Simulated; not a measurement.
# Ge: one candidate structure

Aim: relax Ge from this start, samarium (9R) type (R-3m, No. 166), and see where it ends.

Computed with an electronic-structure code (DFT PBEsol, scalar-relativistic, plane waves, PAW, unless a step's input says otherwise).

## Step 1: The system as given

The structure is trigonal, space group R-3m (No. 166). The conventional cell has a = 3.363 Å, b = 3.363 Å, c = 24.383 Å, α = 90.00°, β = 90.00°, γ = 120.00°. Ge (site symmetry -3m) is surrounded by 12 Ge at 3.33 to 3.36 Å. Around Ge (site symmetry 3m) lie 12 Ge at 3.33 to 3.36 Å.

Coordinates:

```cif
data_structure
_symmetry_space_group_name_H-M 'P 1'
_symmetry_Int_Tables_number 1
_cell_length_a 8.3564
_cell_length_b 8.3564
_cell_length_c 8.3564
_cell_angle_alpha 23.220
_cell_angle_beta 23.220
_cell_angle_gamma 23.220
_cell_volume 79.63
loop_
_atom_site_label
_atom_site_type_symbol
_atom_site_fract_x
_atom_site_fract_y
_atom_site_fract_z
_atom_site_occupancy
Ge1 Ge 0.00000 0.00000 0.00000 1
Ge2 Ge 0.22222 0.22222 0.22222 1
Ge3 Ge 0.77778 0.77778 0.77778 1
```

## Step 2: Quick check of gap, pressure and forces

input.yaml

```yaml
crystal:
  lattice:
    - [1.6817192674, 0.9709410717, 8.1276436956]
    - [-1.6817192674, 0.9709410717, 8.1276436956]
    - [0.0, -1.9418821435, 8.1276436956]
  atoms:
    - { symbol: Ge, position: [0.0, 0.0, 0.0] }
    - { symbol: Ge, position: [0.22222, 0.22222, 0.22222] }
    - { symbol: Ge, position: [0.77778, 0.77778, 0.77778] }
basis:
  ecutwfc: 420
kpoints:
  mp_grid: { grid: [6, 6, 6] }
hamiltonian:
  xc: pbesol
scf:
  occupations: { method: gaussian, width: 0.1 }
  lower_state_search: "off"
output:
  forces: true
  stress: true
  eigenvalues: true
```

Output (excerpt; [...] marks lines left out):

```text
Warning: RAYON_NUM_THREADS=1 ignored (pool sized by the plan → 1); use --threads N
[...]
Pseudopotentials: kind: paw
Pseudopotential: Ge, paw, valence charge 14, recommended cutoff 420 eV (normal), Ge.paw
Functional definition: PBEsol
[...]
Crystal: 3 atoms, lattice volume = 79.627 Å³
Basis set: ecut = 420 eV, 1563 PW (Γ), FFT grids on a1−a3, a2−a3, a3, exchange–correlation on 48×48×120 points (8 copies of the dense FFT grid, shifted against one another)
Bands: 26, of which v1, the nominal top of the filled ones, is band 21 counted from 1 (20 counted from 0)
Symmetry: 12 space group operations
Space group: R-3m (ITA 166), of the structure as read, at distance tolerance 4.3e-5 Å
k-points: 32 of 216
[...]
SCF iter   1: F=—  HF=-12758.282678 eV  |F-HF|=—  |Δ(HF+E_count)|=         —  Δρ=1.90e-3  dr2=1.27e-2  ethr=1.77e-3  ⟨swp⟩=5.5  Hψ=3027  notcnv=0
[...]
SCF iter   8: F=-12758.279486 eV  HF=-12758.279486 eV  |F-HF|=2.06e-9  |Δ(HF+E_count)|=   6.02e-8  Δρ=2.77e-6  dr2=7.01e-9  ethr=1.76e-10  ⟨swp⟩=4.0  Hψ=2474  notcnv=0
[...]
SCF converged after 8 iterations
Free energy (F): -12758.279486 eV
[...]
E sigma→0 (E₀):  -12758.272826 eV
Entropy (-TS):   -0.013320 eV (-4.440 meV/atom)
Fermi energy:    6.737499 eV
[...]
--- Forces (eV/Å), atoms counted from 1 ---
  atom   1  Ge     0.00000000     0.00000000    -0.00000000
  atom   2  Ge     0.00000000    -0.00000000     0.25187610
  atom   3  Ge    -0.00000000     0.00000000    -0.25187610
[...]
--- Stress (GPa, compression-positive) ---
      -11.589880      -0.000000       0.000000
       -0.000000     -11.589880       0.000000
        0.000000       0.000000     -11.709934
  P = ⅓ Tr σ = -11.6299 GPa (-116.299 kbar)
--- Band table (eV; the first three rows and the last of 32) ---
  k-point 0: bands = ["-18.1553", "-18.1553", "-18.1549", "-18.1549", "-18.1440", "-18.1429", "-18.1355", "-18.1355", "-18.1227", "-18.1227", "-18.1044", "-18.1044", "-18.1002", "-18.0821", "-18.0821", "-4.1872", "-2.1856", "-2.1705", "5.3278", "5.3444", "11.4774", "11.4774", "11.5590", [...]
[...]
```

Run time: 2.3 s. Hardware: 1 thread of an x86-64 CPU, shared host; peak memory 0.48 GiB.

Read-out: pressure -11.6 GPa, largest force 0.25 eV/Å, gap on this mesh none (metal). With stress or forces this large, a rough relaxation on a coarse mesh goes ahead of the careful one.

## Step 3: A loose first relaxation

input.yaml: that of step 2 with these lines changed.

```diff
@@ -22 +22,6 @@
   eigenvalues: true
+relax:
+  adjacent_minimum: "off"
+  f_tol: 0.04
+  max_steps: 70
+  cell: { stress_tol: 0.4 }
```

Output:

```text
Warning: RAYON_NUM_THREADS=1 ignored (pool sized by the plan → 1); use --threads N
basis.fft_grid_basis auto: the FFT boxes are laid along the combinations [[1, 0, -1], [0, 1, -1], [0, 0, 1]] of the cell's own vectors, 3.363, 3.363 and 8.356 Å long. The dense box has 24×24×60 points. Along the cell's own vectors, as sized, it would have 60×60×60, 6.25 times as many. Of the 12 symmetry operations that the crystal satisfies within crystal.symmetry.tolerance (time reversal apart; of a slab, those that keep its plane) the dense box along the cell's own vectors carries 12, and the one as laid loses 8 of those. basis.fft_grid_basis: typed keeps the cell's own vectors: state it where this run's energies or levels are differenced outside the engine with another run's, or held beside a run that keeps those vectors.
Engine: dft, x86_64-unknown-linux-gnu
[... 3 set-up lines as earlier in the session ...]
  exchange = pbesol_x
  correlation = pbesol_c
Crystal: 3 atoms, lattice volume = 79.627 Å³
Basis set: ecut = 420 eV, 1563 PW (Γ), FFT grids on a1−a3, a2−a3, a3, exchange–correlation on 48×48×120 points (8 copies of the dense FFT grid, shifted against one another)
Bands: 26, of which v1, the nominal top of the filled ones, is band 21 counted from 1 (20 counted from 0)
[... 2 set-up lines as earlier in the session ...]
k-points: 32 of 216
Non-local potential: Ge, projectors of the file, l = 0: 2, l = 1: 2, l = 2: 3, l = 3: 1
PAW form: soft (Blöchl's): semilocal exchange-correlation on the pseudo side does not see the compensation charge
PAW frozen core: Ge, regenerated for the run's functional, and the local potential with it (the file was generated under x = pbe(κ = 0.804, μ = 0.2195149727645171), c = pbe(β = 0.06672455060314922))
PAW one-centre angular grid: Ge, 590 points (default); XC on 64 Gauss nodes
Initial density: superposition of atomic densities (neutral atoms: chi_scale 0, normalization atom), corrected by the library's trained network
Initial wavefunctions: pseudopotential atomic-orbital guess
Functional: x = pbesol(κ = 0.804, μ = 0.12345679012345678), c = pbesol(β = 0.046)
SCF iter   1: F=—  HF=-12758.282678 eV  |F-HF|=—  |Δ(HF+E_count)|=         —  Δρ=1.90e-3  dr2=1.27e-2  ethr=1.77e-3  ⟨swp⟩=5.5  Hψ=3027  notcnv=0
preconditioner: auto → Kerker (q_TF=auto, 2.452 Å⁻¹)  [metal: Δε(μ)=0.076 eV  Ē_g=21.420 eV  σ=0.100 eV  W_gap=0.41  n_scr=24 (ndim 8)  ℏωp=27.0 eV  f_vac=0.000  D(μ)=2.51/eV (n_scr^D=18)]
SCF iter   2: F=—  HF=-12758.280150 eV  |F-HF|=—  |Δ(HF+E_count)|=   2.53e-3  Δρ=1.07e-3  dr2=4.93e-3  ethr=3.02e-5  ⟨swp⟩=1.1  Hψ=1097  notcnv=0
SCF iter   3: F=—  HF=-12758.279596 eV  |F-HF|=—  |Δ(HF+E_count)|=   5.54e-4  Δρ=4.06e-4  dr2=3.78e-4  ethr=1.17e-5  ⟨swp⟩=1.7  Hψ=846  notcnv=0
SCF iter   4: F=—  HF=-12758.279499 eV  |F-HF|=—  |Δ(HF+E_count)|=   9.69e-5  Δρ=1.74e-4  dr2=3.85e-5  ethr=9.00e-7  ⟨swp⟩=2.0  Hψ=1444  notcnv=0
SCF iter   5: F=—  HF=-12758.279487 eV  |F-HF|=—  |Δ(HF+E_count)|=   1.23e-5  Δρ=3.69e-5  dr2=4.68e-6  ethr=9.16e-8  ⟨swp⟩=2.9  Hψ=1479  notcnv=0
SCF iter   6: F=—  HF=-12758.279486 eV  |F-HF|=—  |Δ(HF+E_count)|=   8.92e-7  Δρ=2.00e-5  dr2=4.09e-7  ethr=1.12e-8  ⟨swp⟩=2.0  Hψ=1450  notcnv=0
SCF iter   7: F=—  HF=-12758.279486 eV  |F-HF|=—  |Δ(HF+E_count)|=   7.23e-8  Δρ=1.09e-5  dr2=7.39e-8  ethr=2.38e-10  ⟨swp⟩=5.9  Hψ=3013  notcnv=0
SCF iter   8: F=-12758.279486 eV  HF=-12758.279486 eV  |F-HF|=2.06e-9  |Δ(HF+E_count)|=   6.03e-8  Δρ=2.77e-6  dr2=7.01e-9  ethr=1.76e-10  ⟨swp⟩=4.0  Hψ=2474  notcnv=0
SCF 1 converged in 8 iterations: F = -12758.279486 eV  dr2 = 7.01e-9
relax step   1: F+E_penalty+E_count = -12758.27948592 eV  Δ(F+E_penalty+E_count) = +0.000e0 eV  max|allowed force component| = 2.519e-1 eV/Å  Δτ_max = 0.0000 Å  P = -11.630 GPa  Ω = 79.627 Å³  (8 SCF iters, dr2 threshold 1.00e-7 eV, accepted)
Crystal: 3 atoms, lattice volume = 68.611 Å³
Basis set: ecut = 420 eV, 1333 PW (Γ), FFT grids on a1−a3, a2−a3, a3, exchange–correlation on 48×48×120 points (8 copies of the dense FFT grid, shifted against one another)
Initial density: handed on by an earlier stage of this run
Initial wavefunctions: those handed on with the density
iter 1 solved again at ethr=1.76e-5 eV; its pass at ethr=3.10e-3 eV (dr2=7.38e-3 eV) is discarded
SCF iter   1: F=—  HF=-12759.028602 eV  |F-HF|=—  |Δ(HF+E_count)|=         —  Δρ=1.79e-3  dr2=7.39e-3  ethr=1.76e-5  ⟨swp⟩=1.1  Hψ=4127  notcnv=0
preconditioner: auto → Kerker (q_TF=auto, 2.514 Å⁻¹)  [metal: Δε(μ)=0.080 eV  Ē_g=21.839 eV  σ=0.100 eV  W_gap=0.39  n_scr=24 (ndim 8)  ℏωp=29.1 eV  f_vac=0.000  D(μ)=3.58/eV (n_scr^D=36)]
SCF iter   2: F=—  HF=-12759.028385 eV  |F-HF|=—  |Δ(HF+E_count)|=   2.17e-4  Δρ=1.11e-3  dr2=2.48e-3  ethr=1.76e-5  ⟨swp⟩=1.0  Hψ=833  notcnv=0
SCF iter   3: F=—  HF=-12759.028333 eV  |F-HF|=—  |Δ(HF+E_count)|=   5.19e-5  Δρ=3.29e-4  dr2=9.88e-5  ethr=5.91e-6  ⟨swp⟩=1.7  Hψ=1103  notcnv=0
SCF iter   4: F=—  HF=-12759.028282 eV  |F-HF|=—  |Δ(HF+E_count)|=   5.10e-5  Δρ=1.37e-4  dr2=1.59e-5  ethr=2.35e-7  ⟨swp⟩=2.0  Hψ=1477  notcnv=0
SCF iter   5: F=—  HF=-12759.028283 eV  |F-HF|=—  |Δ(HF+E_count)|=   1.03e-6  Δρ=2.63e-5  dr2=1.14e-6  ethr=3.78e-8  ⟨swp⟩=1.9  Hψ=923  notcnv=0
SCF iter   6: F=—  HF=-12759.028283 eV  |F-HF|=—  |Δ(HF+E_count)|=   8.81e-8  Δρ=1.55e-5  dr2=1.09e-7  ethr=7.14e-10  ⟨swp⟩=5.0  Hψ=3253  notcnv=0
SCF iter   7: F=-12759.028282 eV  HF=-12759.028282 eV  |F-HF|=1.02e-8  |Δ(HF+E_count)|=   1.38e-7  Δρ=4.90e-6  dr2=2.55e-8  ethr=2.59e-10  ⟨swp⟩=4.1  Hψ=2545  notcnv=0
SCF 2 converged in 7 iterations: F = -12759.028282 eV  dr2 = 2.55e-8
relax step   2: F+E_penalty+E_count = -12759.02828238 eV  Δ(F+E_penalty+E_count) = -7.488e-1 eV  max|allowed force component| = 1.999e-1 eV/Å  Δτ_max = 0.0347 Å  P = -9.213 GPa  Ω = 68.611 Å³  energy of the carried Pulay correction = +1.353e-3 eV  (7 SCF iters, dr2 threshold 3.00e-7 eV, accepted)
Crystal: 3 atoms, lattice volume = 58.787 Å³
Basis set: ecut = 420 eV, 1147 PW (Γ), FFT grids on a1−a3, a2−a3, a3, exchange–correlation on 48×48×120 points (8 copies of the dense FFT grid, shifted against one another)
iter 1 solved again at ethr=4.86e-5 eV; its pass at ethr=3.10e-3 eV (dr2=2.04e-2 eV) is discarded
SCF iter   1: F=—  HF=-12759.449570 eV  |F-HF|=—  |Δ(HF+E_count)|=         —  Δρ=3.03e-3  dr2=2.05e-2  ethr=4.86e-5  ⟨swp⟩=1.0  Hψ=4136  notcnv=0
preconditioner: auto → Kerker (q_TF=auto, 2.580 Å⁻¹)  [metal: Δε(μ)=0.048 eV  Ē_g=22.301 eV  σ=0.100 eV  W_gap=0.26  n_scr=18 (ndim 8)  ℏωp=31.4 eV  f_vac=0.000  D(μ)=3.12/eV (n_scr^D=30)]
SCF iter   2: F=—  HF=-12759.448682 eV  |F-HF|=—  |Δ(HF+E_count)|=   8.88e-4  Δρ=1.90e-3  dr2=7.68e-3  ethr=4.86e-5  ⟨swp⟩=1.0  Hψ=832  notcnv=0
SCF iter   3: F=—  HF=-12759.448086 eV  |F-HF|=—  |Δ(HF+E_count)|=   5.96e-4  Δρ=4.65e-4  dr2=1.86e-4  ethr=1.83e-5  ⟨swp⟩=1.6  Hψ=867  notcnv=0
SCF iter   4: F=—  HF=-12759.448018 eV  |F-HF|=—  |Δ(HF+E_count)|=   6.83e-5  Δρ=2.19e-4  dr2=4.26e-5  ethr=4.43e-7  ⟨swp⟩=2.2  Hψ=1492  notcnv=0
SCF iter   5: F=—  HF=-12759.448012 eV  |F-HF|=—  |Δ(HF+E_count)|=   5.76e-6  Δρ=4.72e-5  dr2=4.79e-6  ethr=1.01e-7  ⟨swp⟩=2.0  Hψ=968  notcnv=0
SCF iter   6: F=-12759.448011 eV  HF=-12759.448012 eV  |F-HF|=1.83e-7  |Δ(HF+E_count)|=   7.08e-7  Δρ=1.66e-5  dr2=1.49e-7  ethr=7.14e-10  ⟨swp⟩=2.8  Hψ=2822  notcnv=0
SCF 3 converged in 6 iterations: F = -12759.448011 eV  dr2 = 1.49e-7
relax step   3: F+E_penalty+E_count = -12759.44801132 eV  Δ(F+E_penalty+E_count) = -4.197e-1 eV  max|allowed force component| = 9.286e-2 eV/Å  Δτ_max = 0.0411 Å  P = -3.125 GPa  Ω = 58.787 Å³  energy of the carried Pulay correction = +2.742e-3 eV  (6 SCF iters, dr2 threshold 3.00e-7 eV, accepted)
[... 11 lines left out ...]
relax step   4: F+E_penalty+E_count = -12759.51025847 eV  Δ(F+E_penalty+E_count) = -6.225e-2 eV  max|allowed force component| = 7.180e-2 eV/Å  Δτ_max = 0.0261 Å  P = +1.737 GPa  Ω = 54.556 Å³  energy of the carried Pulay correction = +3.404e-3 eV  (6 SCF iters, dr2 threshold 3.00e-7 eV, accepted)
[... 10 lines left out ...]
relax step   5: F+E_penalty+E_count = -12759.55111582 eV  Δ(F+E_penalty+E_count) = -4.086e-2 eV  max|allowed force component| = 6.694e-2 eV/Å  Δτ_max = 0.0133 Å  P = +4.045 GPa  Ω = 53.206 Å³  energy of the carried Pulay correction = +3.623e-3 eV  (5 SCF iters, dr2 threshold 3.00e-7 eV, accepted)
[... 11 lines left out ...]
relax step   6: F+E_penalty+E_count = -12759.58663979 eV  Δ(F+E_penalty+E_count) = -3.552e-2 eV  max|allowed force component| = 2.324e-2 eV/Å  Δτ_max = 0.0152 Å  P = +0.204 GPa  Ω = 55.736 Å³  energy of the carried Pulay correction = +3.215e-3 eV  (6 SCF iters, dr2 threshold 3.00e-7 eV, accepted)
[... 10 lines left out ...]
relax step   7: F+E_penalty+E_count = -12759.59311502 eV  Δ(F+E_penalty+E_count) = -6.475e-3 eV  max|allowed force component| = 6.782e-3 eV/Å  Δτ_max = 0.0036 Å  P = -0.095 GPa  Ω = 56.012 Å³  energy of the carried Pulay correction = +3.171e-3 eV  (5 SCF iters, dr2 threshold 3.00e-7 eV, accepted)
[... 9 lines left out ...]
relax step   8: F+E_penalty+E_count = -12759.59375724 eV  Δ(F+E_penalty+E_count) = -6.422e-4 eV  max|allowed force component| = 1.930e-2 eV/Å  Δτ_max = 0.0033 Å  P = -0.041 GPa  Ω = 56.005 Å³  energy of the carried Pulay correction = +3.172e-3 eV  (4 SCF iters, dr2 threshold 3.00e-7 eV, accepted)
Basis set: ecut = 420 eV, 1077 PW (Γ), FFT grids on a1−a3, a2−a3, a3, exchange–correlation on 48×48×90 points (8 copies of the dense FFT grid, shifted against one another)
Initial wavefunctions: pseudopotential atomic-orbital guess (no wavefunctions were taken with the density)
iter 1 solved again at ethr=1.05e-8 eV; its pass at ethr=3.10e-3 eV (dr2=4.43e-6 eV) is discarded
SCF iter   1: F=—  HF=-12759.590525 eV  |F-HF|=—  |Δ(HF+E_count)|=         —  Δρ=1.96e-4  dr2=3.66e-6  ethr=1.05e-8  ⟨swp⟩=3.0  Hψ=5121  notcnv=0
preconditioner: auto → Kerker (q_TF=auto, 2.601 Å⁻¹)  [metal: Δε(μ)=0.021 eV  Ē_g=22.571 eV  σ=0.100 eV  W_gap=0.11  n_scr=16 (ndim 8)  ℏωp=32.2 eV  f_vac=0.000  D(μ)=1.87/eV (n_scr^D=16)]
SCF iter   2: F=—  HF=-12759.590517 eV  |F-HF|=—  |Δ(HF+E_count)|=   7.32e-6  Δρ=1.78e-4  dr2=6.82e-6  ethr=8.71e-9  ⟨swp⟩=2.0  Hψ=1492  notcnv=0
SCF iter   3: F=—  HF=-12759.590520 eV  |F-HF|=—  |Δ(HF+E_count)|=   2.42e-6  Δρ=7.08e-5  dr2=1.29e-6  ethr=8.71e-9  ⟨swp⟩=3.0  Hψ=1556  notcnv=0
SCF iter   4: F=—  HF=-12759.590519 eV  |F-HF|=—  |Δ(HF+E_count)|=   5.26e-7  Δρ=9.80e-6  dr2=4.44e-8  ethr=3.06e-9  ⟨swp⟩=2.2  Hψ=1493  notcnv=0
SCF iter   5: F=-12759.590519 eV  HF=-12759.590519 eV  |F-HF|=9.00e-10  |Δ(HF+E_count)|=   2.79e-8  Δρ=1.49e-6  dr2=1.54e-9  ethr=4.57e-12  ⟨swp⟩=3.0  Hψ=3265  notcnv=0
SCF 9 converged in 5 iterations: F = -12759.590519 eV  dr2 = 1.54e-9
relax step   9: F+E_penalty+E_count = -12759.59051915 eV  Δ(F+E_penalty+E_count) = +3.238e-3 eV  max|allowed force component| = 1.914e-2 eV/Å  Δτ_max = 0.0000 Å  P = -0.047 GPa  Ω = 56.005 Å³  stress off target by 1.37e-1 GPa  SCF on the basis re-selected at this cell (its energy is not comparable with the rows above)  (5 SCF iters)
basis re-selected at this cell: Δ(F+E_penalty+E_count) = +3.238e-3 eV, ΔP = -0.006 GPa vs the last step (what re-selecting the basis moved, of the pressure what is left beyond the Pulay correction that the steps carried, after the strain that the cell walked since its last selection, with what the two solves' SCF thresholds leave and, on support functions, any second-order correction that the steps lacked; it is no measure of the basis error at this ecutwfc). The dense FFT grid was sized anew with the basis: this SCF ran on 24×24×45 points, the steps before it on 24×24×60, so part of this shift can come from that change (see relax.cell in the input reference). This SCF's stress stands 1.37e-1 GPa from its target on what of the cell is left free (relax.cell.stress_tol is 4.00e-1 GPa) and its largest allowed force component is 1.91e-2 eV/Å (relax.f_tol is 4.00e-2 eV/Å): within both
SCF converged after 5 iterations
Free energy (F): -12759.590519 eV
Harris-Foulkes:  -12759.590519 eV  (|F-HF|=9.00e-10)
Internal energy: -12759.581186 eV  (E = F + TS)
E sigma→0 (E₀):  -12759.585852 eV
Entropy (-TS):   -0.009334 eV (-3.111 meV/atom)
Fermi energy:    11.165139 eV
--- Per-component energies (eV) ---
  E_band       = -339.034586
  E_kinetic    = 331.974565
  E_local      = -6404.656612  (includes V_loc(G=0)·N_el)
  E_nonlocal   = 1250.426711
  E_hartree    = 2798.917859
  E_xc         = -225.711792
  E_vxc        = -194.839995  (∫ρ·V_xc dr)
  E_paw        = -5926.518113  (= ΣΔE_a)
  E_vpaw       = -919.777851  (= ΣTr[D̂ρ^β])
  E_aug_tail   = 0.000890  (compensation charges beyond the density's cutoff)
  E_ewald      = -4586.768502
  E_core_change = 2.753809  (= ΣΔE_core)
  E_smearing   = -0.009334  (= −TS)
  E_closure    = 0.000000  (closes the sum)
  Σ components = -12759.590519   (vs F -12759.590519, Δ=0.00e0)
--- Forces (eV/Å), atoms counted from 1 ---
  atom   1  Ge     0.00000000     0.00000000     0.00000000
  atom   2  Ge     0.00000000     0.00000000    -0.01913715
  atom   3  Ge    -0.00000000    -0.00000000     0.01913715
  max |Σ_I F_I| component: 1.04e-17 eV/Å
--- Stress (GPa, compression-positive) ---
       -0.136800      -0.000000       0.000000
       -0.000000      -0.136800      -0.000000
        0.000000      -0.000000       0.132671
  P = ⅓ Tr σ = -0.0470 GPa (-0.470 kbar)
--- Band table (eV; the first three rows and the last of 32) ---
  k-point 0: bands = ["-13.6486", "-13.6486", "-13.6164", "-13.6164", "-13.6157", "-13.5904", "-13.5904", "-13.5846", "-13.5653", "-13.5653", "-13.5554", "-13.5205", "-13.5205", "-13.4950", "-13.4950", "-2.2363", "1.1931", "1.6314", "11.8648", "12.2630", "16.1467", "16.1467", "16.2778", "16.2778", "18.4384", "18.4384"]
  k-point 1: bands = ["-13.6532", "-13.6469", "-13.6227", "-13.6173", "-13.6022", "-13.5893", "-13.5836", "-13.5767", "-13.5652", "-13.5589", "-13.5442", "-13.5248", "-13.5161", "-13.5044", "-13.4944", "-1.6823", "1.5023", "2.4045", "11.2247", "12.3389", "12.6914", "14.3202", "14.5896", "15.2950", "16.4822", "18.4179"]
  k-point 2: bands = ["-13.6637", "-13.6523", "-13.6319", "-13.6125", "-13.6045", "-13.5901", "-13.5689", "-13.5557", "-13.5544", "-13.5470", "-13.5277", "-13.5162", "-13.5130", "-13.5104", "-13.4945", "-0.0424", "2.7221", "4.1694", "7.3714", "8.9451", "11.8466", "13.0338", "13.1977", "13.7579", "15.1037", "16.7016"]
  k-point 31: bands = ["-13.6490", "-13.6490", "-13.6229", "-13.6118", "-13.6118", "-13.5922", "-13.5922", "-13.5685", "-13.5641", "-13.5579", "-13.5579", "-13.5415", "-13.5415", "-13.4837", "-13.4837", "-1.5323", "-1.1057", "5.5207", "6.3473", "15.5804", "15.5804", "17.3764", "17.3764", "17.9489", "17.9489", "18.6470"]
--- Relaxed structure (8 steps of the walk, 8 accepted, 1 SCFs on fresh bases) ---
  F+E_penalty+E_count = -12759.59051915 eV   max|allowed force component| = 1.914e-2 eV/Å   (the final SCF, on the basis selected at the relaxed cell)
  cell:  # Å, volume = 56.0050 Å³
    - [1.5816512783099828, 0.9131667912831312, 6.462715498228291]
    - [-1.5816512783099828, 0.9131667912831312, 6.462715498228291]
    - [-4.9744786522804576e-33, -1.8263335826060194, 6.462715498222672]
  atoms:
    - { symbol: Ge, position: [-7.11449935961981e-20, -7.114499359619718e-20, -7.114499359003252e-20] }
    - { symbol: Ge, position: [0.22524031377108567, 0.22524031377108567, 0.22524031377108572] }
    - { symbol: Ge, position: [0.7747596862289142, 0.7747596862289142, 0.7747596862289142] }
```

Wall time 20 s (1 thread of an x86-64 CPU, shared host); peak memory 0.5 GiB.

Step by step:

```
step  energy from step 1 (eV/cell)  largest force component (eV/Å)  pressure (GPa)  volume (Å³)
   1                        0.0000                          0.2519          -11.63        79.63
   2                       -0.7488                          0.1999           -9.21        68.61
   3                       -1.1685                          0.0929           -3.13        58.79
   4                       -1.2308                          0.0718            1.74        54.56
   5                       -1.2716                          0.0669            4.05        53.21
   6                       -1.3072                          0.0232            0.20        55.74
   7                       -1.3136                          0.0068           -0.09        56.01
   8                       -1.3143                          0.0193           -0.04        56.01
   9                       -1.3110                          0.0191           -0.05        56.01
```

Step 1 is the start. Step 9 repeats the geometry before it on a plane-wave basis chosen anew for that cell, so its energy need not be comparable with the rows above.

Lengths and angles in the start's conventional setting:

|  | before | after | change |
| --- | --- | --- | --- |
| a (Å) | 3.363 | 3.163 | -6.0 % |
| b (Å) | 3.363 | 3.163 | -6.0 % |
| c (Å) | 24.383 | 19.388 | -20.5 % |
| volume (Å³/atom) | 26.54 | 18.67 | -29.7 % |
| shortest distance (Å) | 3.333 | 2.780 | -16.6 % |
| space group (0.01 Å) | R-3m | R-3m | same |

The run keeps the 12 symmetry operations of the start, so it could not have lowered the symmetry.

(Continued in part 2 of 2.)
